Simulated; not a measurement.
# HfO2: stress in a strained cell

HfO2 is deformed so: equal xx and yy strain of +1 %. What stress and forces result, by LAPW, PAW and all-electron datasets made for the crystal?

Program: an electronic-structure code. Level of theory: DFT LDA, scalar-relativistic. These are calculated values, not measurements.

### Step 1. The structure to begin with

It takes space group Fm-3m (No. 225, cubic). Conventional cell: a = 5.115 Å, b = 5.115 Å, c = 5.115 Å, α = 90.00°, β = 90.00°, γ = 90.00°. Hf (site symmetry m-3m) is surrounded by 8 O at 2.21 Å. O (site symmetry -43m) is surrounded by 4 Hf at 2.21 Å.

Coordinates:

```xyz
3
Lattice="0.0000 2.5575 2.5575 2.5575 0.0000 2.5575 2.5575 2.5575 0.0000" Properties=species:S:1:pos:R:3 pbc="T T T"
Hf    0.0000    0.0000    0.0000
O     1.2788    1.2788    1.2788
O     3.8363    3.8363    3.8363
```

Atoms are numbered in the order of the input: Hf1, O2, O3.

### Step 2. The deformed structure

Space group Fm-3m before, I4/mmm after.

### Step 3. All-electron LAPW

input.yaml reads:

```yaml
crystal:
  lattice:
    - [0.0, 2.583075, 2.5575]
    - [2.583075, 0.0, 2.5575]
    - [2.583075, 2.583075, 0.0]
  atoms:
    - { symbol: Hf, position: [0.0, 0.0, 0.0] }
    - { symbol: O, position: [0.25, 0.25, 0.25] }
    - { symbol: O, position: [0.75, 0.75, 0.75] }
kpoints:
  mp_grid: { grid: [8, 8, 8] }
  band_path:
    path:
      - [0.0, 0.0, 0.0]
      - [0.0, 0.5, 0.5]
      - [0.25, 0.75, 0.5]
      - [0.0, 0.5, 0.0]
      - [0.0, 0.0, 0.0]
      - [0.5, 0.5, 0.0]
      - [0.3775125, 0.6224875, 0.0]
      - [-0.3775125, 0.3775125, 0.0]
      - [0.0, 0.0, 0.0]
    npoints: 5
scf:
  occupations: { method: fermi_dirac, width: 0.01 }
hamiltonian:
  xc: lda
  pseudopotentials: { kind: all_electron, lapw: { basis_error: 0.001 } }
output:
  forces: true
  stress: true
  eigenvalues: true
```

Run with:

```console
$ dft run input.yaml --threads 1 --pin off --max-ram 4096MiB --backend cpu --events-out ev --progress --plain --runs-dir out
```

Output, shortened:

```text
LAPW: plane waves up to 9.793 Å⁻¹, error target 1.0e-3 eV per atom; small_component_spin mean_spin; O in spheres of 0.959 Å, 8 of its electrons in bands, Dirac shells []; Hf in spheres of 1.271 Å, 42 of its electrons in bands, Dirac shells []
[...]
Pseudopotentials: kind: all_electron
Pseudopotential: Hf, LAPW, valence charge 42, Koelling and Harmon's equation, gaussian nucleus
Pseudopotential: O, LAPW, valence charge 8, Koelling and Harmon's equation, gaussian nucleus
Functional definition: SPW92
[...]
Crystal: 3 atoms, lattice volume = 34.129 Å³
Basis set: ecut = 365.37144357369857 eV, 535 PW (Γ), exchange–correlation at level 2
Bands: 35, of which v1, the nominal top of the filled ones, is band 29 counted from 1 (28 counted from 0)
Symmetry: 16 space group operations
Space group: I4/mmm (ITA 139), of the structure as read, at distance tolerance 3.2e-5 Å
k-points: 59 of 512
[...]
SCF iter   1: F=—  HF=-414088.013881 eV  |F-HF|=—  |Δ(HF+E_count)|=         —  Δρ=1.36e-1  dr2=7.46e0  ethr=1.29e-2  ⟨swp⟩=2.0  Hψ=12825  notcnv=0
[...]
the basis was enlarged: its passes take 205.8 KiB over the memory plan, 1 of 1 planned eigensolver slots
[...]
SCF iter   9: F=-414083.835661 eV  HF=-414083.835661 eV  |F-HF|=5.27e-8  |Δ(HF+E_count)|=   3.92e-7  Δρ=9.44e-6  dr2=4.10e-8  ethr=1.89e-9  ⟨swp⟩=2.0  Hψ=6195  notcnv=0
[...]
NSCF: frozen V_eff on 41 k-points
SCF converged after 9 iterations
Free energy (F): -414083.835661 eV
[...]
E sigma→0 (E₀):  -414083.835661 eV
Fermi energy:    16.727791 eV
[...]
--- Forces (eV/Å), atoms counted from 1 ---
  atom   1  Hf    -0.00000000     0.00000000     0.00000000
  atom   2  O      0.00000000     0.00000000     0.00000000
  atom   3  O      0.00000000     0.00000000     0.00000000
[...]
--- Stress (GPa, compression-positive) ---
      -21.914113       0.000000       0.000000
        0.000000     -21.914113       0.000000
        0.000000       0.000000     -17.589426
  P = ⅓ Tr σ = -20.4726 GPa (-204.726 kbar)
--- Band table (eV; the first three rows and the last of 59) ---
[...]
```

Run time: 28 s. Hardware: 1 thread of Arm Neoverse V2, shared host; peak memory 0.44 GiB.

Result: pressure -20.47 GPa; gap 3.38 eV.

### Step 4. PAW on the default files

input.yaml reads:

```yaml
crystal:
  lattice:
    - [0.0, 2.583075, 2.5575]
    - [2.583075, 0.0, 2.5575]
    - [2.583075, 2.583075, 0.0]
  atoms:
    - { symbol: Hf, position: [0.0, 0.0, 0.0] }
    - { symbol: O, position: [0.25, 0.25, 0.25] }
    - { symbol: O, position: [0.75, 0.75, 0.75] }
kpoints:
  mp_grid: { grid: [8, 8, 8] }
scf:
  occupations: { method: fermi_dirac, width: 0.01 }
hamiltonian:
  xc: lda
  pseudopotentials: { kind: paw }
output:
  forces: true
  stress: true
  eigenvalues: true
  efg: { contact_densities: true }
```

Run with:

```console
$ dft run input.yaml --threads 1 --pin off --max-ram 4096MiB --backend cpu --events-out ev --progress --plain --runs-dir out
```

Output:

```text
Hf: output.efg is read without spin–orbit coupling, which moves field gradients at and beside such atoms by some per cent and up to a factor of two; PAW files take it under magnetization.noncollinear and magnetization.spin_orbit
Engine: dft
Pseudopotentials: kind: paw
Pseudopotential: Hf, paw, valence charge 26, recommended cutoff 420 eV (normal)
Pseudopotential: O, paw, valence charge 6, recommended cutoff 420 eV (normal)
[... 1 set-up line as earlier in the session ...]
  exchange = slater_x
  correlation = pw_c
Crystal: 3 atoms, lattice volume = 34.129 Å³
Basis set: ecut = 420 eV, 645 PW (Γ)
Bands: 23, of which v1, the nominal top of the filled ones, is band 19 counted from 1 (18 counted from 0)
[... 2 set-up lines as earlier in the session ...]
k-points: 59 of 512
Non-local potential: Hf, projectors of the file, l = 0: 3, l = 1: 2, l = 2: 2, l = 3: 3
Non-local potential: O, projectors of the file, l = 0: 2, l = 1: 2, l = 2: 1
PAW form: soft (Blöchl's): semilocal exchange-correlation on the pseudo side does not see the compensation charge
PAW frozen core: Hf, regenerated for the run's functional, and the local potential with it (the file was generated under x = pbe(κ = 0.804, μ = 0.2195149727645171), c = pbe(β = 0.06672455060314922))
PAW frozen core: O, regenerated for the run's functional, and the local potential with it (the file was generated under x = pbe(κ = 0.804, μ = 0.2195149727645171), c = pbe(β = 0.06672455060314922))
PAW one-centre angular grid: Hf, 590 points (default); XC on 64 Gauss nodes
PAW one-centre angular grid: O, 110 points (default); XC on 64 Gauss nodes
Initial density: superposition of atomic densities (neutral atoms: chi_scale 0, normalization atom), corrected by the library's trained network
Initial wavefunctions: pseudopotential atomic-orbital guess
Functional: x = slater, c = lda
SCF iter   1: F=—  HF=-16592.812086 eV  |F-HF|=—  |Δ(HF+E_count)|=         —  Δρ=1.86e-2  dr2=1.08e-1  ethr=1.77e-3  ⟨swp⟩=4.9  Hψ=5070  notcnv=0
preconditioner: auto → none  [insulator: Δε(μ)=3.147 eV  Ē_g=17.842 eV  σ=0.010 eV  W_gap=1.00  n_scr=14 (ndim 8)  ℏωp=38.1 eV  f_vac=0.070  D(μ)=0.00/eV (n_scr^D=0)  ε∞_Penn≈5.6]
SCF iter   2: F=—  HF=-16592.799780 eV  |F-HF|=—  |Δ(HF+E_count)|=   1.23e-2  Δρ=1.43e-2  dr2=5.35e-2  ethr=2.85e-4  ⟨swp⟩=2.0  Hψ=2940  notcnv=0
SCF iter   3: F=—  HF=-16592.785207 eV  |F-HF|=—  |Δ(HF+E_count)|=   1.46e-2  Δρ=2.36e-3  dr2=7.17e-4  ethr=1.41e-4  ⟨swp⟩=2.0  Hψ=2400  notcnv=0
SCF iter   4: F=—  HF=-16592.785032 eV  |F-HF|=—  |Δ(HF+E_count)|=   1.74e-4  Δρ=4.35e-4  dr2=2.52e-5  ethr=1.89e-6  ⟨swp⟩=2.4  Hψ=2535  notcnv=0
SCF iter   5: F=—  HF=-16592.785005 eV  |F-HF|=—  |Δ(HF+E_count)|=   2.74e-5  Δρ=1.31e-4  dr2=3.18e-6  ethr=6.64e-8  ⟨swp⟩=2.1  Hψ=2318  notcnv=0
SCF iter   6: F=—  HF=-16592.785005 eV  |F-HF|=—  |Δ(HF+E_count)|=   3.46e-7  Δρ=5.21e-5  dr2=8.54e-7  ethr=8.36e-9  ⟨swp⟩=2.0  Hψ=2425  notcnv=0
SCF iter   7: F=-16592.785004 eV  HF=-16592.785004 eV  |F-HF|=2.44e-8  |Δ(HF+E_count)|=   3.39e-7  Δρ=9.72e-6  dr2=2.87e-8  ethr=2.63e-10  ⟨swp⟩=3.1  Hψ=5862  notcnv=0
SCF 1 converged in 7 iterations: F = -16592.785004 eV  dr2 = 2.87e-8
SCF converged after 7 iterations
Free energy (F): -16592.785004 eV
Harris-Foulkes:  -16592.785004 eV  (|F-HF|=2.44e-8)
Internal energy: -16592.785004 eV  (E = F + TS)
E sigma→0 (E₀):  -16592.785004 eV
Fermi energy:    16.483153 eV
--- Per-component energies (eV) ---
  E_band       = 1.703621
  E_kinetic    = 764.810440
  E_local      = -5881.824877  (includes V_loc(G=0)·N_el)
  E_nonlocal   = -1132.614295
  E_hartree    = 2677.778239
  E_xc         = -441.034507
  E_vxc        = -451.178435  (∫ρ·V_xc dr)
  E_paw        = -6977.700777  (= ΣΔE_a)
  E_vpaw       = 1346.935734  (= ΣTr[D̂ρ^β])
  E_aug_tail   = 0.005014  (compensation charges beyond the density's cutoff)
  E_ewald      = -5604.855327
  E_core_change = 2.651086  (= ΣΔE_core)
  E_smearing   = -0.000000  (= −TS)
  E_closure    = 0.000000  (closes the sum)
  Σ components = -16592.785004   (vs F -16592.785004, Δ=0.00e0)
--- Forces (eV/Å), atoms counted from 1 ---
  atom   1  Hf    -0.00000000     0.00000000     0.00000000
  atom   2  O     -0.00000000     0.00000000     0.00000000
  atom   3  O      0.00000000     0.00000000     0.00000000
  max |Σ_I F_I| component: 6.31e-30 eV/Å
--- Stress (GPa, compression-positive) ---
      -21.971088       0.000000       0.000000
        0.000000     -21.971088       0.000000
        0.000000       0.000000     -17.651778
  P = ⅓ Tr σ = -20.5313 GPa (-205.313 kbar)
--- PAW observables at the nuclei: V_zz in 10²¹ V/m², potentials from the cell's mean, atoms counted from 1 ---
  atom   1  Hf V_zz =    +1.152521   η = 0.0000   by run symmetry: allowed
            electrostatic potential = -14179.625610 V   contact ρ = 7500152.236316 e/Å³
  atom   2  O  V_zz =    -0.345244   η = 0.0000   by run symmetry: allowed
            electrostatic potential = -630.332391 V   contact ρ = 2124.313146 e/Å³
  atom   3  O  V_zz =    -0.345244   η = 0.0000   by run symmetry: allowed
            electrostatic potential = -630.332391 V   contact ρ = 2124.313146 e/Å³
--- Band table (eV; the first three rows and the last of 59) ---
  k-point 0: bands = ["-46.4548", "-14.9881", "-14.9812", "-14.9812", "-3.5137", "-0.7551", "3.5686", "3.5698", "3.5698", "3.6276", "3.6276", "3.6278", "3.8310", "9.5559", "9.5675", "9.5675", "14.0835", "14.0835", "14.2112", "18.2633", "18.3555", "19.9863", "24.5261"]
  k-point 1: bands = ["-46.4532", "-15.0395", "-14.9915", "-14.9877", "-3.3238", "-0.8886", "3.5714", "3.5725", "3.5732", "3.6228", "3.6230", "3.6278", "3.7889", "9.7071", "9.7109", "9.9651", "13.6471", "13.8078", "13.9008", "18.5432", "18.6209", "20.5990", "23.8770"]
  k-point 2: bands = ["-46.4494", "-15.1697", "-15.0062", "-15.0034", "-2.8663", "-1.1716", "3.5772", "3.5778", "3.5839", "3.6132", "3.6138", "3.6281", "3.7130", "10.0622", "10.0720", "10.8942", "12.7465", "13.3089", "13.3733", "18.9691", "19.0029", "21.2997", "23.3394"]
  k-point 58: bands = ["-46.4399", "-15.3668", "-15.0892", "-15.0892", "-1.8490", "-1.5157", "3.5886", "3.5886", "3.6025", "3.6029", "3.6064", "3.6064", "3.6424", "8.4048", "11.3251", "11.3251", "13.1767", "13.1767", "14.7950", "18.1821", "19.8261", "20.9995", "22.4522"]
```

Run time: 3.6 s. Hardware: 1 thread of Arm Neoverse V2, shared host; peak memory 0.38 GiB.

This run gives: pressure -20.53 GPa; gap on the k mesh 3.39 eV; Vzz Hf1 1.15 (η = 0.00), O2 -0.35 (η = 0.00) (10²¹ V/m²).

### Step 5. All-electron PAW on datasets made for the crystal

Edit input.yaml of step 4 so:

```diff
@@ -15,3 +15,3 @@
   xc: lda
-  pseudopotentials: { kind: paw }
+  pseudopotentials: { kind: all_electron, datasets: crystal }
 output:
```

Run with:

```console
$ dft run input.yaml --threads 1 --pin off --max-ram 4096MiB --backend cpu --events-out ev --progress --plain --runs-dir out
```

Output, shortened:

```text
[...]
Hf: output.efg is read without spin–orbit coupling, which moves field gradients at and beside such atoms by some per cent and up to a factor of two; PAW files take it under magnetization.noncollinear and magnetization.spin_orbit
[...]
[... 1 set-up line as earlier in the session ...]
Pseudopotential: Hf, paw, valence charge 26, recommended cutoff 440 eV (normal), Koelling and Harmon's equation, gaussian nucleus
Pseudopotential: O, paw, valence charge 6, recommended cutoff 440 eV (normal), Koelling and Harmon's equation, gaussian nucleus
[... 1 set-up line as earlier in the session ...]
[...]
Crystal: 3 atoms, lattice volume = 34.129 Å³
Basis set: ecut = 440 eV, 725 PW (Γ)
Bands: 23, of which v1, the nominal top of the filled ones, is band 19 counted from 1 (18 counted from 0)
[... 2 set-up lines as earlier in the session ...]
[...]
      -21.913607       0.000000       0.000000
        0.000000     -21.913607       0.000000
        0.000000       0.000000     -17.588831
  P = ⅓ Tr σ = -20.4720 GPa (-204.720 kbar)
--- PAW observables at the nuclei: V_zz in 10²¹ V/m², potentials from the cell's mean, atoms counted from 1 ---
  atom   1  Hf V_zz =    +1.140286   η = 0.0000   by run symmetry: allowed
            electrostatic potential = -14173.623953 V   contact ρ = 7496499.442849 e/Å³
  atom   2  O  V_zz =    -0.343139   η = 0.0000   by run symmetry: allowed
            electrostatic potential = -628.302855 V   contact ρ = 2124.833446 e/Å³
  atom   3  O  V_zz =    -0.343139   η = 0.0000   by run symmetry: allowed
            electrostatic potential = -628.302855 V   contact ρ = 2124.833446 e/Å³
--- Band table (eV; the first three rows and the last of 59) ---
  k-point 0: bands = ["-46.2017", "-14.7364", "-14.7298", "-14.7298", "-3.2676", "-0.5077", "3.8034", "3.8044", "3.8044", "3.8616", "3.8616", "3.8618", "4.0643", "9.7996", "9.8112", "9.8112", "14.3311", "14.3311", "14.4589", "18.5055"]
[...]
```

It took 13 s on 1 thread of Arm Neoverse V2, shared host; peak memory 0.6 GiB.

In short: pressure -20.47 GPa; gap on the k mesh 3.38 eV; Vzz Hf1 1.14 (η = 0.00), O2 -0.34 (η = 0.00) (10²¹ V/m²).

### Step 6. Side by side

Stress (GPa, compression positive):

```csv
method,xx,yy,zz,yz,xz,xy
LAPW,-21.91,-21.91,-17.59,0.00,0.00,0.00
PAW,-21.97,-21.97,-17.65,0.00,0.00,0.00
crystal datasets,-21.91,-21.91,-17.59,0.00,0.00,0.00
```

| method | pressure (GPa) | gap on the k mesh (eV) | Vzz Hf1 (10²¹ V/m²) | Vzz O2 (10²¹ V/m²) | SCF cycles, by the record's count |
| --- | --- | --- | --- | --- | --- |
| LAPW | -20.47 | 3.38 | – | – | 9 |
| PAW | -20.53 | 3.39 | 1.15 | -0.35 | 7 |
| crystal datasets | -20.47 | 3.38 | 1.14 | -0.34 | 10 |

### Step 7. What came out

| quantity | value |
| --- | --- |
| pressure | LAPW -20.47, PAW -20.53, crystal datasets -20.47 GPa |
| largest shear or deviatoric stress (LAPW) | 2.88 GPa |

**Reading.** The largest part of the stress beyond the pressure is 2.88 GPa in size, in the zz component; the atoms are carried along and not relaxed. No run of the undeformed cell stands beside it, so pressure and stress hold what the given cell had before the change, as far as its symmetry allows. PAW: stress within 0.07 GPa of LAPW. Crystal datasets: stress within 0.01 GPa of LAPW. Spin-orbit coupling is left out, though the cell holds Hf; in elements this heavy it can shift bands and gaps by tenths of an eV.

The gaps are Kohn-Sham values of a semilocal functional, not quasiparticle or optical gaps. Such gaps usually fall short of the measured ones.
